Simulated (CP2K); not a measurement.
**A workflow on CH5OSeSn (SMILES C[O][SnH][SeH])**

Wanted: a structure relaxation (GFN1-xTB), then the harmonic vibrations of CH5OSeSn. 

Program for the calculation: CP2K 2026.2.

5 further runs of the same task are left out: 1 that didn't finish, 4 set aside as unsound or not needed.

## (1) The system as given

CH5OSeSn has 9 atoms, charge 0, and is taken as a doublet. As SMILES, `C[O][SnH][SeH]`. All atoms were displaced at random from a relaxed shape. The run starts from this shape.

Bond lengths: C1–O2 1.408 Å, O2–Sn3 2.020 Å, Sn3–Se4 2.598 Å, C1–H5 1.190 Å, C1–H6 1.205 Å, C1–H7 1.123 Å, Sn3–H8 1.722 Å, Se4–H9 1.676 Å. Some angles: C1–O2–Sn3 107.2°, O2–Sn3–Se4 107.0°, O2–C1–H5 109.5°, O2–C1–H6 109.6°, O2–C1–H7 113.8°, O2–Sn3–H8 109.3°, Se4–Sn3–H8 107.6°, Sn3–Se4–H9 90.4°, H5–C1–H6 107.0°, H5–C1–H7 105.4°.

## (2) A geometry optimisation at GFN1-xTB (run 1)

molecule.inp

```
&FORCE_EVAL
  METHOD QS
  &DFT
    MULTIPLICITY 2
    SPIN_POLARIZED T
    &QS
      METHOD XTB
      EPS_DEFAULT 1.0E-10
      &XTB
        GFN_TYPE TBLITE
        &TBLITE
          METHOD GFN1
        &END TBLITE
        CHECK_ATOMIC_CHARGES F
      &END XTB
    &END QS
    &POISSON
      PERIODIC NONE
      POISSON_SOLVER ANALYTIC
    &END POISSON
    &SCF
      SCF_GUESS ATOMIC
      EPS_SCF 1.0E-07
      MAX_SCF 150
      ADDED_MOS 8
      &DIAGONALIZATION
        ALGORITHM STANDARD
      &END DIAGONALIZATION
      &MIXING
        METHOD DIRECT_P_MIXING
        ALPHA 0.4
      &END MIXING
    &END SCF
    &PRINT
      &MOMENTS
        PERIODIC F
        REFERENCE COM
        MAX_MOMENT 1
      &END MOMENTS
      &MULLIKEN OFF
      &END MULLIKEN
      &HIRSHFELD OFF
      &END HIRSHFELD
    &END PRINT
  &END DFT
  &SUBSYS
    &CELL
      ABC 12.5 11.8 11.6
      PERIODIC NONE
    &END CELL
    &COORD
      SCALED T
      C    0.59820064   0.58454191   0.41140164
      O    0.53305568   0.49910699   0.36393095
      Sn   0.52856384   0.37060428   0.47887586
      Se   0.42181400   0.44269962   0.65647776
      H    0.60831384   0.65941174   0.34352224
      H    0.55511104   0.62419208   0.49516388
      H    0.68169488   0.55577911   0.43193328
      H    0.65661928   0.34058826   0.52435948
      H    0.31830512   0.47636055   0.57121534
    &END COORD
  &END SUBSYS
&END FORCE_EVAL

&MOTION
  &GEO_OPT
    OPTIMIZER LBFGS
    MAX_ITER 100
    MAX_FORCE 1.0E-04
    RMS_FORCE 6.7E-05
  &END GEO_OPT
  &PRINT
    &TRAJECTORY
      &EACH
        GEO_OPT 1
      &END EACH
    &END TRAJECTORY
    &FORCES ON
      &EACH
        GEO_OPT 1
      &END EACH
    &END FORCES
    &RESTART OFF
    &END RESTART
    &RESTART_HISTORY OFF
    &END RESTART_HISTORY
  &END PRINT
&END MOTION

&GLOBAL
  PROJECT molecule
  RUN_TYPE GEO_OPT
  PRINT_LEVEL LOW
&END GLOBAL
```

Launch:

```sh
$ OMP_NUM_THREADS=1 cp2k.psmp molecule.inp > molecule.out
```

Standard output:

```text
CP2K| version string:                                       CP2K version 2026.2
 CP2K| Input file name                                              molecule.inp

 GLOBAL| Basis set file name                                           BASIS_SET
 GLOBAL| Potential file name                                           POTENTIAL
 GLOBAL| Coordinate file name                                      __STD_INPUT__
 GLOBAL| Method name                                                        CP2K
 GLOBAL| Project name                                                   molecule
 GLOBAL| Run type                                                        GEO_OPT
 GLOBAL| FFT library                                                       FFTW3
 GLOBAL| Diagonalization library                                       ScaLAPACK
 GLOBAL| Global print level                                                  LOW
 GLOBAL| Total number of message passing processes                             1
 GLOBAL| Number of threads for this process                                    1
 GLOBAL| CPU model name                                                  UNKNOWN

 GENERATE|  Preliminary Number of Bonds generated:                             0
 GENERATE|  Achieved consistency in connectivity generation.

                  #####   #####        #     #   #     #       #
                 #     # #     #      #    ##### #     #   # #####  ####
                 #     # #           #       #   ###   #       #   #    #
                 #     #  #####     #        #   #  #  #   #   #   ######
                 #   # #       #   #         #   #   # #   #   #   #
                 #    #  #     #  #          #   #  #  # # #   #    #   #
                  #### #  #####  #           #   ###   ##  #   #     ###

                                   GFN1-xTB
                                 Version 0.0

 TOTAL NUMBERS AND MAXIMUM NUMBERS

  Total number of            - Atomic kinds:                                   5
                             - Atoms:                                          9
                             - Shell sets:                                    20
                             - Shells:                                        20
                             - Primitive Cartesian functions:                111
                             - Cartesian basis functions:                     38
                             - Spherical basis functions:                     36

  Maximum angular momentum of the orbital basis functions:                     2

 SCF PARAMETERS         Density guess:                                    ATOMIC
                        --------------------------------------------------------
                        max_scf:                                             150
                        max_scf_history:                                       0
                        max_diis:                                              4
                        --------------------------------------------------------
                        eps_scf:                                        1.00E-07
                        eps_scf_history:                                0.00E+00
                        eps_diis:                                       1.00E-01
                        eps_eigval:                                     1.00E-05
                        --------------------------------------------------------
                        level_shift [a.u.]:                             0.000000
                        added MOs                                        23    8
                        --------------------------------------------------------
                        Mixing method:                           DIRECT_P_MIXING
                        --------------------------------------------------------
                        Smear method:                                FERMI_DIRAC
                        Electronic temperature [K]:                        300.0
                        Electronic temperature [a.u.]:                  9.50E-04
                        Accuracy threshold:                             1.00E-06
                        --------------------------------------------------------
                        No outer SCF

 *******************************************************************************
 ***                     STARTING GEOMETRY OPTIMIZATION                      ***
 ***                                 L-BFGS                                  ***
 *******************************************************************************

 L-BFGS| RUNNING THE L-BFGS-B CODE
 L-BFGS| Machine precision = 2.220D-16

 L-BFGS| N =           27    M =            5
 L-BFGS| This problem is unconstrained.

 L-BFGS| At X0         0 variables are exactly at the bounds

 --------------------------
 OPTIMIZATION STEP:      1
 --------------------------

 Extrapolation method: initial_guess

 Spin 1

 Number of electrons:                                                         13
 Number of occupied orbitals:                                                 13
 Number of molecular orbitals:                                                36

 Spin 2

 Number of electrons:                                                         12
 Number of occupied orbitals:                                                 12
 Number of molecular orbitals:                                                20

 Number of orbital functions:                                                 36
 Number of independent orbital functions:                                     36

 SCF WAVEFUNCTION OPTIMIZATION

[... 26 lines left out ...]
  *** SCF run converged in    23 steps ***
[... 64 lines left out ...]
  Electrostatic energy:                                         0.05972863695700
[... 60 lines left out ...]
  Electronic entropic energy:                                  -0.00004136407316
[... 79 lines left out ...]
  *** SCF run converged in    12 steps ***
[... 37 lines left out ...]
 OPT| RMS step size is converged                                              NO
[... 66 lines left out ...]
 TB_DIPOLE| Moment [Debye]         -0.65216305      -1.16450844       2.59046320
[... 78 lines left out ...]
  Fermi energy:                                                -0.37921182506190
[... 82 lines left out ...]
  Core Hamiltonian energy:                                    -15.45842836529441
[... 38 lines left out ...]
 OPT| Convergence limit for maximum gradient                        0.0001000000
[... 66 lines left out ...]
 TB_DIPOLE| Derivative [a.u.]       0.00000000       0.00000000       0.00000000
[... 73 lines left out ...]
 OPT| Maximum step size is converged                                          NO
[... 68 lines left out ...]
 TB_DIPOLE| Ref. Point [Bohr]      11.56995996       9.13230026      11.43491576
[... 79 lines left out ...]
  Non-self consistent dispersion energy:                       -0.00319419478289
[... 66 lines left out ...]
  Step     Update method      Time    Convergence         Total energy    Change
[... 51 lines left out ...]
 OPT| Convergence limit for RMS step size                           0.0015000000
[... 64 lines left out ...]
 TB_DIPOLE| Moment [a.u.]          -0.40670128      -0.51948110       0.94767433
[... 79 lines left out ...]
  Electronic entropic energy:                                  -0.00001502888398
[... 79 lines left out ...]
  *** SCF run converged in    12 steps ***
[... 37 lines left out ...]
 OPT| RMS step size is converged                                              NO
[... 66 lines left out ...]
 TB_DIPOLE| Moment [Debye]         -1.00227025      -1.23107242       2.11595646
[... 80 lines left out ...]
  Fermi energy:                                 
[... 41 lines left out ...]
 OPT| Convergence limit for RMS step size                           0.0015000000
[... 64 lines left out ...]
 TB_DIPOLE| Moment [a.u.]          -0.51216789      -0.28231014       0.09897299
[... 78 lines left out ...]
  Electronic entropic energy:                                  -0.00000659095716
[... 77 lines left out ...]
  *** SCF run converged in    10 steps ***
[... 37 lines left out ...]
 OPT| RMS step size is converged                                              NO
[... 64 lines left out ...]
 TB_DIPOLE| Moment [Debye]         -1.30116879      -0.70002823       0.27418320
[... 76 lines left out ...]
  Fermi energy:                                                -0.37387355384606
[... 78 lines left out ...]
  Core Hamiltonian energy:                                    -15.46916447613337
[... 56 lines left out ...]
  Self-consistent dispersion energy:                            0.00000000000000
[... 40 lines left out ...]
 OPT| RMS gradient is converged                                               NO
[... 72 lines left out ...]
 OPT| Maximum step size is converged                                         YES
[... 65 lines left out ...]
 TB_DIPOLE| Ref. Point [Bohr]      11.28291928       8.60961516      11.21946997
[... 76 lines left out ...]
  Non-self consistent dispersion energy:                       -0.00300557319937
[... 66 lines left out ...]
  Step     Update method      Time    Convergence         Total energy    Change
[... 49 lines left out ...]
 OPT| Convergence limit for RMS step size                           0.0015000000
[... 63 lines left out ...]
 TB_DIPOLE| Moment [a.u.]          -0.51068365      -0.27629113       0.11275924
[... 77 lines left out ...]
  Electronic entropic energy:                                  -0.00000665534153
[... 77 lines left out ...]
  *** SCF run converged in    10 steps ***
[... 37 lines left out ...]
 OPT| RMS step size is converged                                              NO
[... 64 lines left out ...]
 TB_DIPOLE| Moment [Debye]         -1.28717125      -0.70575968       0.27164360
[... 76 lines left out ...]
  Fermi energy:                                                -0.37371696078560
[... 1 line left out ...]
  Total energy:                                               -15.35982061244294
  Total energy (extrapolated to T->0):                        -15.35981725254350

 TB_DIPOLE| Dipole type                                             non-periodic
 TB_DIPOLE| Ref. Point [Bohr]      11.28187871       8.61113649      11.22015674
 TB_DIPOLE| Moment [a.u.]          -0.50681707      -0.27743450       0.10730156
 TB_DIPOLE| Moment [Debye]         -1.28820038      -0.70516809       0.27273332
 TB_DIPOLE| Derivative [a.u.]       0.00000000       0.00000000       0.00000000

 ENERGY| Total FORCE_EVAL ( QS ) energy [hartree]            -15.359820612442943

 L-BFGS| At iterate   76    f= -1.53598D+01    |proj g|=  7.79361D-05

 OPT| **************************************************************************
 OPT| Step number                                                             76
 OPT| Optimization method                                                  LBFGS
 OPT| Total energy [hartree]                                      -15.3598206124
 OPT| Effective energy change [hartree]                            -0.0000001644
 OPT| Decrease in energy                                                     YES
 OPT| Used time [s]                                                        0.039
 OPT|
 OPT| Maximum step size                                             0.0018177601
 OPT| Convergence limit for maximum step size                       0.0030000000
 OPT| Maximum step size is converged                                         YES
 OPT|
 OPT| RMS step size                                                 0.0006446908
 OPT| Convergence limit for RMS step size                           0.0015000000
 OPT| RMS step size is converged                                             YES
 OPT|
 OPT| Maximum gradient                                              0.0000779361
 OPT| Convergence limit for maximum gradient                        0.0001000000
 OPT| Maximum gradient is converged                                          YES
 OPT|
 OPT| RMS gradient                                                  0.0000316018
 OPT| Convergence limit for RMS gradient                            0.0000670000
 OPT| RMS gradient is converged                                              YES
 OPT| **************************************************************************
 OPT| Estimated peak process memory after this step [MiB]                    145

 *******************************************************************************
 ***                    GEOMETRY OPTIMIZATION COMPLETED                      ***
 *******************************************************************************

 write_final_structure: Optimization converged, writing XYZ file gladly:
  molecule-FINAL-1_76.xyz

 write_final_structure: Optimization converged, writing CIF file gladly:
  molecule-FINAL-1_76.cif

 write_final_structure: Done!

                    Reevaluating energy at the minimum

 Extrapolation method: ASPC

 Spin 1

 Number of electrons:                                                         13
 Number of occupied orbitals:                                                 13
 Number of molecular orbitals:                                                36

 Spin 2

 Number of electrons:                                                         12
 Number of occupied orbitals:                                                 13
 Number of molecular orbitals:                                                20

 Number of orbital functions:                                                 36
 Number of independent orbital functions:                                     36

 SCF WAVEFUNCTION OPTIMIZATION

  Step     Update method      Time    Convergence         Total energy    Change
  ------------------------------------------------------------------------------
     1 TBLite/Diag 0.40E+00    0.0     0.00047793       -15.3598206124 -1.54E+01
     2 TBLite/Diag 0.40E+00    0.0     0.00000051       -15.3598206124  2.49E-14
     3 TBLite/Diag 0.40E+00    0.0     0.00000030       -15.3598206124 -5.51E-14
     4 TBLite/Diag 0.40E+00    0.0     6.8574E-10       -15.3598206124 -1.78E-15

  *** SCF run converged in     4 steps ***

  Core Hamiltonian energy:                                    -15.46924799151134
  Repulsive potential energy:                                   0.06869898042209
  Electrostatic energy:                                         0.04803049495818
  Self-consistent dispersion energy:                            0.00000000000000
  Non-self consistent dispersion energy:                       -0.00300858731345
  Correction for halogen bonding:                               0.00000000000000
  Electronic entropic energy:                                  -0.00000671979736
  Fermi energy:                                                -0.37371695833675

  Total energy:                                               -15.35982061244296
  Total energy (extrapolated to T->0):                        -15.35981725254428

 TB_DIPOLE| Dipole type                                             non-periodic
 TB_DIPOLE| Ref. Point [Bohr]      11.28187871       8.61113649      11.22015674
 TB_DIPOLE| Moment [a.u.]          -0.50681733      -0.27743451       0.10730171
 TB_DIPOLE| Moment [Debye]         -1.28820103      -0.70516811       0.27273371
 TB_DIPOLE| Derivative [a.u.]       0.00000000       0.00000000       0.00000000

 ENERGY| Total FORCE_EVAL ( QS ) energy [hartree]            -15.359820612442961

 MEMORY| Estimated peak process memory [MiB]                                 145

 -------------------------------------------------------------------------------
 -                                                                             -
 -                                T I M I N G                                  -
 -                                                                             -
 -------------------------------------------------------------------------------
 SUBROUTINE                       CALLS  ASD         SELF TIME        TOTAL TIME
                                MAXIMUM       AVERAGE  MAXIMUM  AVERAGE  MAXIMUM
 CP2K                                 1  1.0    0.003    0.003    3.735    3.735
 cp_geo_opt                           1  2.0    0.000    0.000    3.727    3.727
 geoopt_lbfgs                         1  3.0    0.002    0.002    3.727    3.727
 cp_opt_gopt_step                    76  4.0    0.010    0.010    3.705    3.705
 cp_eval_at                          84  5.0    0.009    0.009    3.697    3.697
 qs_forces                           83  6.0    0.007    0.007    3.667    3.667
 qs_energies                         84  7.0    0.004    0.004    3.352    3.352
 scf_env_do_scf                      84  8.0    0.002    0.002    2.568    2.568
 scf_env_do_scf_inner_loop          935  9.0    0.083    0.083    2.560    2.560
 qs_scf_new_mos                     935 10.0    0.009    0.009    2.211    2.211
 cp_dbcsr_plus_fm_fm_t             2204 11.8    0.017    0.017    1.310    1.310
 calculate_dm_sparse               2038 11.0    0.007    0.007    1.222    1.222
 dbcsr_multiply_generic            3014 13.0    0.067    0.067    1.191    1.191
 make_m2s                          6028 14.0    0.035    0.035    0.583    0.583
 init_scf_run                        84  8.0    0.001    0.001    0.583    0.583
 -------------------------------------------------------------------------------

 -------------------------------------------------------------------------------
```

It took 4.2 s on 1 thread of Arm Neoverse V1, shared host.

Step by step:

```csv
step,energy from the first frame kept (eV),largest force (eV/Å)
1,0.0000,1.4574
5,-0.1980,0.6152
9,-0.2679,0.4816
13,-0.3078,0.5598
17,-0.4279,0.3815
21,-0.4856,0.2343
25,-0.5333,0.1870
29,-0.5453,0.1025
33,-0.5480,0.0939
37,-0.5505,0.0846
41,-0.5559,0.0861
45,-0.5581,0.0376
49,-0.5597,0.0391
53,-0.5608,0.0298
57,-0.5613,0.0460
61,-0.5617,0.0355
65,-0.5622,0.0176
69,-0.5623,0.0091
73,-0.5624,0.0150
77,-0.5624,0.0046
```

After the run. Bond lengths: C1–O2 1.384 Å, O2–Sn3 1.970 Å, Sn3–Se4 2.606 Å, C1–H5 1.101 Å, C1–H6 1.101 Å, C1–H7 1.101 Å, Sn3–H8 1.814 Å, Se4–H9 1.434 Å. Some angles: C1–O2–Sn3 172.6°, O2–Sn3–Se4 97.6°, O2–C1–H5 111.4°, O2–C1–H6 110.9°, O2–C1–H7 110.9°, O2–Sn3–H8 91.0°, Se4–Sn3–H8 101.9°, Sn3–Se4–H9 92.4°, H5–C1–H6 107.6°, H5–C1–H7 107.8°.

(Part 1 of 2 ends here.)
